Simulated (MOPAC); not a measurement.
# CHCl2NOSi (SMILES O=C=N[SiH](Cl)Cl) at PM6-DH2

Aim: the electrostatic solvation energy at fixed shape (COSMO, dichloromethane) of CHCl2NOSi at PM6-DH2, from 2 runs. 

The calculation is run with MOPAC 23.2.5.

5 further runs of the same task are left out: 3 that didn't finish, 2 set aside as unsound or not needed.

## (1) The structure to begin with

CHCl2NOSi: 7 atoms, total charge 0, spin state singlet. SMILES: `O=C=N[SiH](Cl)Cl`. Geometry: relaxed at GFN2-xTB. This is one conformer, not always the lowest.

Bond lengths: O1–C2 1.151 Å, C2–N3 1.190 Å, N3–Si4 1.717 Å, Si4–Cl5 2.003 Å, Si4–Cl6 2.002 Å, Si4–H7 1.448 Å. Angles: O1–C2–N3 175.9°, C2–N3–Si4 158.4°, N3–Si4–Cl5 109.0°, N3–Si4–Cl6 108.4°, Cl5–Si4–Cl6 110.7°, N3–Si4–H7 104.0°, Cl5–Si4–H7 112.2°, Cl6–Si4–H7 112.2°.

## (2) The energy at PM6-DH2

Input file mol.sdf:

```

     RDKit          3D

  7  6  0  0  0  0  0  0  0  0999 V2000
   -0.0861   -1.0891   -2.7896 O   0  0  0  0  0  0  0  0  0  0  0  0
   -0.0982   -0.7983   -1.6757 C   0  0  0  0  0  0  0  0  0  0  0  0
   -0.1467   -0.5736   -0.5078 N   0  0  0  0  0  0  0  0  0  0  0  0
    0.0240    0.3063    0.9570 Si  0  0  0  0  0  4  0  0  0  0  0  0
    1.8599    1.1038    1.0277 Cl  0  0  0  0  0  0  0  0  0  0  0  0
   -1.3729    1.7393    0.9995 Cl  0  0  0  0  0  0  0  0  0  0  0  0
   -0.1801   -0.6885    1.9890 H   0  0  0  0  0  0  0  0  0  0  0  0
  2  1  2  0
  3  2  2  0
  4  3  1  0
  5  4  1  0
  6  4  1  0
  7  4  1  0
M  END
$$$$
```

Input file job.mop:

```
PM6-DH2 PRECISE SINGLET 1SCF MULLIK THREADS=1 AUX(PRECISION=6)


O  -0.08610 1 -1.08910 1 -2.78960 1
C  -0.09820 1 -0.79830 1 -1.67570 1
N  -0.14670 1 -0.57360 1 -0.50780 1
Si  0.02400 1  0.30630 1  0.95700 1
Cl  1.85990 1  1.10380 1  1.02770 1
Cl -1.37290 1  1.73930 1  0.99950 1
H  -0.18010 1 -0.68850 1  1.98900 1
```

The run is started by

```
$ obabel mol.sdf -omop -xk "PM6-DH2 PRECISE SINGLET 1SCF MULLIK THREADS=1 AUX(PRECISION=6)" -O job.mop
$ mopac job.mop
```

job.out:

```text
MOPAC v23.2.5
PM6-DH2 CALCULATION RESULTS

 *  PM6-DH2    - CORRECT DISPERSION AND HYDROGEN BOND TERMS USING PM6-DH2
 *  SINGLET    - SPIN STATE DEFINED AS A SINGLET
 *  PRECISE    - TIGHTER CRITERIA TO BE USED
 *  1SCF       - DO 1 SCF AND THEN STOP
 *  THREADS=1  - MULTI-THREADING NOT USED
 *  AUX        - OUTPUT AUXILIARY INFORMATION
 *  MULLIK     - THE MULLIKEN ANALYSIS TO BE PERFORMED
PM6-DH2 PRECISE SINGLET 1SCF MULLIK THREADS=1 AUX(PRECISION=6)

   ATOM   CHEMICAL          X               Y               Z
  NUMBER   SYMBOL      (ANGSTROMS)     (ANGSTROMS)     (ANGSTROMS)

     1       O         -0.08610000  *  -1.08910000  *  -2.78960000  *
     2       C         -0.09820000  *  -0.79830000  *  -1.67570000  *
     3       N         -0.14670000  *  -0.57360000  *  -0.50780000  *
     4      Si          0.02400000  *   0.30630000  *   0.95700000  *
     5      Cl          1.85990000  *   1.10380000  *   1.02770000  *
     6      Cl         -1.37290000  *   1.73930000  *   0.99950000  *
     7       H         -0.18010000  *  -0.68850000  *   1.98900000  *

          CARTESIAN COORDINATES

    NO.       ATOM           X           Y           Z

     1         O         -0.0861     -1.0891     -2.7896
     2         C         -0.0982     -0.7983     -1.6757
     3         N         -0.1467     -0.5736     -0.5078
     4        Si          0.0240      0.3063      0.9570
     5        Cl          1.8599      1.1038      1.0277
     6        Cl         -1.3729      1.7393      0.9995
     7         H         -0.1801     -0.6885      1.9890

           Empirical Formula: C H N O Si Cl2  =     7 atoms

      MOLECULAR POINT GROUP   :   Cs

 SINGLET STATE CALCULATION

      RHF CALCULATION, NO. OF DOUBLY OCCUPIED LEVELS = 17

          *********************************************
          *                                           *
          *                 WARNING                   *
          *                                           *
          *********************************************

          Dispersion parameters missing for Silicon

          *********************************************
          *                                           *
          *              END OF WARNING               *
          *                                           *
          *********************************************

 -------------------------------------------------------------------------------
 PM6-DH2 PRECISE SINGLET 1SCF MULLIK THREADS=1 AUX(PRECISION=6)

     1SCF WAS SPECIFIED, SO BFGS WAS NOT USED
     SCF FIELD WAS ACHIEVED

                              PM6-DH2 CALCULATION

          FINAL HEAT OF FORMATION =       -125.51578 KCAL/MOL =    -525.15801 KJ/MOL

          COSMO AREA              =        144.56 SQUARE ANGSTROMS
          COSMO VOLUME            =        136.06 CUBIC ANGSTROMS

          IONIZATION POTENTIAL    =         11.306671 EV
          HOMO LUMO ENERGIES (EV) =        -11.307 -0.852
          NO. OF FILLED LEVELS    =         17
          MOLECULAR WEIGHT        =        142.0165         POINT GROUP:  Cs

          MOLECULAR DIMENSIONS (Angstroms)

            Atom       Atom       Distance
           Cl     6    O     1     4.90030
           Cl     5    O     1     3.07086
            H     7    O     1     2.33240

          SCF CALCULATIONS        =          1

          WALL-CLOCK TIME         =      0.008 SECONDS
          COMPUTATION TIME        =      0.010 SECONDS

   ATOM   CHEMICAL          X               Y               Z
  NUMBER   SYMBOL      (ANGSTROMS)     (ANGSTROMS)     (ANGSTROMS)

     1       O         -0.08610000  *  -1.08910000  *  -2.78960000  *
     2       C         -0.09820000  *  -0.79830000  *  -1.67570000  *
     3       N         -0.14670000  *  -0.57360000  *  -0.50780000  *
     4      Si          0.02400000  *   0.30630000  *   0.95700000  *
     5      Cl          1.85990000  *   1.10380000  *   1.02770000  *
     6      Cl         -1.37290000  *   1.73930000  *   0.99950000  *
     7       H         -0.18010000  *  -0.68850000  *   1.98900000  *

                             CARTESIAN COORDINATES

   1    O       -0.086100000    -1.089100000    -2.789600000
   2    C       -0.098200000    -0.798300000    -1.675700000
   3    N       -0.146700000    -0.573600000    -0.507800000
   4   Si        0.024000000     0.306300000     0.957000000
   5   Cl        1.859900000     1.103800000     1.027700000
   6   Cl       -1.372900000     1.739300000     0.999500000
   7    H       -0.180100000    -0.688500000     1.989000000

           Empirical Formula: C H N O Si Cl2  =     7 atoms

      MOLECULAR POINT GROUP   :   Cs

                  EIGENVALUES
 -34.59580 -33.61537 -26.75625 -26.39067 -21.61498 -18.13660 -17.38454 -17.28446
 -15.71148 -14.01317 -13.64703 -12.70271 -12.31405 -11.87729 -11.74369 -11.49715
 -11.30667  -0.85211  -0.56562  -0.12100   0.17457   0.20539   0.72559   1.40210
   1.61337   2.06374   2.10435   3.52094   4.31632   5.18117  87.35857  87.46901
  87.48825  88.16920  88.17630  88.30156  88.34835  88.51335  88.75837  88.76081

              NET ATOMIC CHARGES AND DIPOLE CONTRIBUTIONS

  ATOM NO.   TYPE          CHARGE      No. of ELECS.   s-Pop       p-Pop       d-Pop
    1          O          -0.324295        6.3243     1.83050     4.49380
    2          C           0.592894        3.4071     1.03059     2.37652
    3          N          -0.534291        5.5343     1.55441     3.97988
    4         Si           0.499357        3.5006     1.05920     1.42532     1.01612
    5         Cl          -0.135542        7.1355     1.99234     5.14083     0.00238
    6         Cl          -0.132201        7.1322     1.99228     5.13754     0.00238
    7          H           0.034077        0.9659     0.96592
 DIPOLE           X         Y         Z       TOTAL
 POINT-CHG.    -0.080    -0.306     2.194     2.216
 HYBRID         0.126     0.356    -1.262     1.318
 SUM            0.046     0.050     0.931     0.934

          ATOMIC ORBITAL ELECTRON POPULATIONS

     Atom    s        px        py        pz      x^2-y^2     xz        z^2       yz        xy
    1  O   1.83050   1.63013   1.60027   1.26340
    2  C   1.03059   0.77973   0.78399   0.81279
    3  N   1.55441   1.44244   1.41757   1.11987
    4 Si   1.05920   0.43398   0.50380   0.48754   0.19332   0.13790   0.18673   0.28874   0.20943
    5 Cl   1.99234   1.48526   1.79393   1.86164   0.00064   0.00036   0.00036   0.00019   0.00082
    6 Cl   1.99228   1.63599   1.64047   1.86108   0.00049   0.00020   0.00036   0.00035   0.00098
    7  H   0.96592

           MULLIKEN POPULATION ANALYSIS

        MULLIKEN POPULATIONS AND CHARGES

      NO.  ATOM   POPULATION      CHARGE
        1    O     6.352159     -0.352159
        2    C     3.325422      0.674578
        3    N     5.750748     -0.750748
        4   Si     3.137567      0.862433
        5   Cl     7.244989     -0.244989
        6   Cl     7.241750     -0.241750
        7    H     0.947367      0.052633

 *                    *
 * JOB ENDED NORMALLY *
 *                    *

 TOTAL JOB TIME:             0.01 SECONDS

 == MOPAC DONE ==
```

Wall time 0.04 s (1 thread of Intel Xeon 6975P-C (Granite Rapids), shared host).

## (3) The energy at PM6-DH2 (COSMO dichloromethane)

mol.sdf is that of step 2.

job.mop: that of step 2 with these lines changed.

```diff
@@ -1,2 +1,2 @@
-PM6-DH2 PRECISE SINGLET 1SCF MULLIK THREADS=1 AUX(PRECISION=6)
+PM6-DH2 EPS=8.93 SINGLET 1SCF PRECISE MULLIK AUX(PRECISION=6) THREADS=1
```

The run is started by

```
$ obabel mol.sdf -omop -xk "PM6-DH2 EPS=8.93 SINGLET 1SCF PRECISE MULLIK AUX(PRECISION=6) THREADS=1" -O job.mop
$ mopac job.mop
```

job.out:

```text
MOPAC v23.2.5
PM6-DH2 CALCULATION RESULTS

 *  PM6-DH2    - CORRECT DISPERSION AND HYDROGEN BOND TERMS USING PM6-DH2
 *  SINGLET    - SPIN STATE DEFINED AS A SINGLET
 *  EPS=8.93   - USE COSMO IMPLICIT SOLVATION MODEL
 *  PRECISE    - TIGHTER CRITERIA TO BE USED
 *  1SCF       - DO 1 SCF AND THEN STOP
 *  THREADS=1  - MULTI-THREADING NOT USED
 *  AUX        - OUTPUT AUXILIARY INFORMATION
 *  MULLIK     - THE MULLIKEN ANALYSIS TO BE PERFORMED
PM6-DH2 EPS=8.93 SINGLET 1SCF PRECISE MULLIK AUX(PRECISION=6) THREADS=1

   ATOM   CHEMICAL          X               Y               Z
  NUMBER   SYMBOL      (ANGSTROMS)     (ANGSTROMS)     (ANGSTROMS)

     1       O         -0.08610000  *  -1.08910000  *  -2.78960000  *
     2       C         -0.09820000  *  -0.79830000  *  -1.67570000  *
     3       N         -0.14670000  *  -0.57360000  *  -0.50780000  *
     4      Si          0.02400000  *   0.30630000  *   0.95700000  *
     5      Cl          1.85990000  *   1.10380000  *   1.02770000  *
     6      Cl         -1.37290000  *   1.73930000  *   0.99950000  *
     7       H         -0.18010000  *  -0.68850000  *   1.98900000  *

          CARTESIAN COORDINATES

    NO.       ATOM           X           Y           Z

     1         O         -0.0861     -1.0891     -2.7896
     2         C         -0.0982     -0.7983     -1.6757
     3         N         -0.1467     -0.5736     -0.5078
     4        Si          0.0240      0.3063      0.9570
     5        Cl          1.8599      1.1038      1.0277
     6        Cl         -1.3729      1.7393      0.9995
     7         H         -0.1801     -0.6885      1.9890

           Empirical Formula: C H N O Si Cl2  =     7 atoms

      MOLECULAR POINT GROUP   :   Cs

 SINGLET STATE CALCULATION

      RHF CALCULATION, NO. OF DOUBLY OCCUPIED LEVELS = 17

          *********************************************
          *                                           *
          *                 WARNING                   *
          *                                           *
          *********************************************

          Dispersion parameters missing for Silicon

          *********************************************
          *                                           *
          *              END OF WARNING               *
          *                                           *
          *********************************************

 -------------------------------------------------------------------------------
 PM6-DH2 EPS=8.93 SINGLET 1SCF PRECISE MULLIK AUX(PRECISION=6) THREADS=1

     1SCF WAS SPECIFIED, SO BFGS WAS NOT USED
     SCF FIELD WAS ACHIEVED

                              PM6-DH2 CALCULATION

          FINAL HEAT OF FORMATION =       -127.95986 KCAL/MOL =    -535.38404 KJ/MOL
          VAN DER WAALS AREA      =        144.56 SQUARE ANGSTROMS

          DIELECTRIC ENERGY       =         -0.12165 EV
          COSMO AREA              =        144.56 SQUARE ANGSTROMS
          COSMO VOLUME            =        136.06 CUBIC ANGSTROMS

          IONIZATION POTENTIAL    =         11.248049 EV
          HOMO LUMO ENERGIES (EV) =        -11.248 -0.694
          NO. OF FILLED LEVELS    =         17
          MOLECULAR WEIGHT        =        142.0165         POINT GROUP:  Cs

          MOLECULAR DIMENSIONS (Angstroms)

            Atom       Atom       Distance
           Cl     6    O     1     4.90030
           Cl     5    O     1     3.07086
            H     7    O     1     2.33240

          SCF CALCULATIONS        =          2

          WALL-CLOCK TIME         =      0.016 SECONDS
          COMPUTATION TIME        =      0.010 SECONDS

   ATOM   CHEMICAL          X               Y               Z
  NUMBER   SYMBOL      (ANGSTROMS)     (ANGSTROMS)     (ANGSTROMS)

     1       O         -0.08610000  *  -1.08910000  *  -2.78960000  *
     2       C         -0.09820000  *  -0.79830000  *  -1.67570000  *
     3       N         -0.14670000  *  -0.57360000  *  -0.50780000  *
     4      Si          0.02400000  *   0.30630000  *   0.95700000  *
     5      Cl          1.85990000  *   1.10380000  *   1.02770000  *
     6      Cl         -1.37290000  *   1.73930000  *   0.99950000  *
     7       H         -0.18010000  *  -0.68850000  *   1.98900000  *

                             CARTESIAN COORDINATES

   1    O       -0.086100000    -1.089100000    -2.789600000
   2    C       -0.098200000    -0.798300000    -1.675700000
   3    N       -0.146700000    -0.573600000    -0.507800000
   4   Si        0.024000000     0.306300000     0.957000000
   5   Cl        1.859900000     1.103800000     1.027700000
   6   Cl       -1.372900000     1.739300000     0.999500000
   7    H       -0.180100000    -0.688500000     1.989000000

           Empirical Formula: C H N O Si Cl2  =     7 atoms

      MOLECULAR POINT GROUP   :   Cs

                  EIGENVALUES
 -34.47028 -33.46739 -26.73779 -26.38554 -21.48380 -18.06839 -17.28685 -17.19094
 -15.62868 -13.94087 -13.51420 -12.63203 -12.24762 -11.82005 -11.66095 -11.36810
 -11.24805  -0.69390  -0.41976   0.01844   0.35986   0.38060   0.92059   1.53105
   1.78919   2.23088   2.27924   3.63411   4.56489   5.33803  87.63630  87.75352
  87.77285  88.46641  88.47320  88.58292  88.63328  88.79450  89.05537  89.05810

              NET ATOMIC CHARGES AND DIPOLE CONTRIBUTIONS

  ATOM NO.   TYPE          CHARGE      No. of ELECS.   s-Pop       p-Pop       d-Pop
    1          O          -0.377305        6.3773     1.82661     4.55069
    2          C           0.630722        3.3693     1.02460     2.34468
    3          N          -0.527213        5.5272     1.55471     3.97250
    4         Si           0.537055        3.4629     1.05870     1.40746     0.99679
    5         Cl          -0.153984        7.1540     1.99216     5.15944     0.00239
    6         Cl          -0.153337        7.1533     1.99212     5.15883     0.00239
    7          H           0.044061        0.9559     0.95594
 DIPOLE           X         Y         Z       TOTAL
 POINT-CHG.    -0.111    -0.445     2.658     2.698
 HYBRID         0.143     0.444    -1.294     1.376
 SUM            0.033    -0.001     1.364     1.365

          ATOMIC ORBITAL ELECTRON POPULATIONS

     Atom    s        px        py        pz      x^2-y^2     xz        z^2       yz        xy
    1  O   1.82661   1.65025   1.62058   1.27986
    2  C   1.02460   0.76707   0.77126   0.80635
    3  N   1.55471   1.43752   1.41479   1.12019
    4 Si   1.05870   0.42593   0.49968   0.48184   0.18874   0.13427   0.18225   0.28776   0.20377
    5 Cl   1.99216   1.49436   1.79900   1.86607   0.00065   0.00036   0.00036   0.00019   0.00083
    6 Cl   1.99212   1.64414   1.64850   1.86618   0.00050   0.00020   0.00036   0.00035   0.00098
    7  H   0.95594

           MULLIKEN POPULATION ANALYSIS

        MULLIKEN POPULATIONS AND CHARGES

      NO.  ATOM   POPULATION      CHARGE
        1    O     6.408419     -0.408419
        2    C     3.283612      0.716388
        3    N     5.744919     -0.744919
        4   Si     3.094632      0.905368
        5   Cl     7.267461     -0.267461
        6   Cl     7.267294     -0.267294
        7    H     0.933663      0.066337

 *                    *
 * JOB ENDED NORMALLY *
 *                    *

 TOTAL JOB TIME:             0.02 SECONDS

 == MOPAC DONE ==
```

Wall time 0.04 s (1 thread of Intel Xeon 6975P-C (Granite Rapids), shared host).

## (4) Outcome

Level: PM6-DH2.

| quantity | value |
| --- | --- |
| gas phase: dipole moment | 0.93 D |
| gas phase: HOMO energy | -11.31 eV |
| gas phase: LUMO energy | -0.85 eV |
| gas phase: HOMO–LUMO gap | 10.46 eV |
| gas phase: heat of formation | -125.5 kcal/mol |
| COSMO, dichloromethane: dipole moment | 1.36 D |
| COSMO, dichloromethane: HOMO energy | -11.25 eV |
| COSMO, dichloromethane: LUMO energy | -0.69 eV |
| COSMO, dichloromethane: HOMO–LUMO gap | 10.55 eV |
| COSMO, dichloromethane: heat of formation | -128.0 kcal/mol |
| energy change from gas to solvent at fixed shape | -0.106 eV |

What this shows: The solvent model (COSMO, dichloromethane) lowers the energy by 0.11 eV (−10.2 kJ/mol) at the same shape. It holds the electrostatic part alone, without cavity or dispersion terms. Mulliken charges (gas phase) run from -0.75 on N3 to +0.86 on Si4. Mulliken charges (COSMO, dichloromethane) run from -0.74 on N3 to +0.91 on Si4.
